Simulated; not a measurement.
# AgO: the cost of one run

Method: DFT, levels as named, plane waves, PAW.

### Step 1. The system as given

Symmetry: C2/c, No. 15, monoclinic system. The conventional cell has a = 5.852 Å, b = 3.478 Å, c = 5.495 Å, α = 90.00°, β = 107.50°, γ = 90.00°. Ag (site symmetry -1) is surrounded by 2 O at 2.04 Å. O (site symmetry 2) has 2 Ag at 2.04 Å as nearest neighbours.

Coordinates:

```
Ag O
1.0
     2.92600   -1.73900    0.00000
     2.92600    1.73900    0.00000
    -1.65238    0.00000    5.24067
Ag O
2 2
Direct
  0.00000 0.50000 0.00000
  0.50000 0.00000 0.50000
  0.91600 0.08400 0.25000
  0.08400 0.91600 0.75000
```

### Step 2. Relaxation with PBE

Input file input.yaml:

```yaml
crystal:
  lattice:
    - [2.926, -1.739, 0.0]
    - [2.926, 1.739, 0.0]
    - [-1.65237837, 0.0, 5.24067464]
  atoms:
    - { symbol: Ag, position: [0.0, 0.5, 0.0] }
    - { symbol: Ag, position: [0.5, 0.0, 0.5] }
    - { symbol: O, position: [0.916, 0.084, 0.25] }
    - { symbol: O, position: [0.084, 0.916, 0.75] }
  symmetry: { tolerance: 0.0003 }
hamiltonian:
  xc: pbe
  pseudopotentials: { kind: paw, paw: { folder: soft_1 } }
basis:
  ecutwfc: 420
magnetization:
  spin_polarized: false
scf:
  occupations: { method: fermi_dirac, width: 0.1 }
kpoints:
  mp_grid: { grid: [7, 7, 4], shift: [0, 0, 0] }
output:
  forces: true
  stress: true
  eigenvalues: true
relax:
  max_steps: 60
  cell: {}
```

The run is started by

```bash
> dft run input.yaml --threads 2 --pin off --max-ram 5632MiB --backend cpu --events-out ev --progress --plain --runs-dir out
```

**Question.** How long does this run take on 2 threads of AMD EPYC 9R45 (Zen 5), shared host, and how much memory does it need?

About 21 s, with a peak of 0.43 GiB.
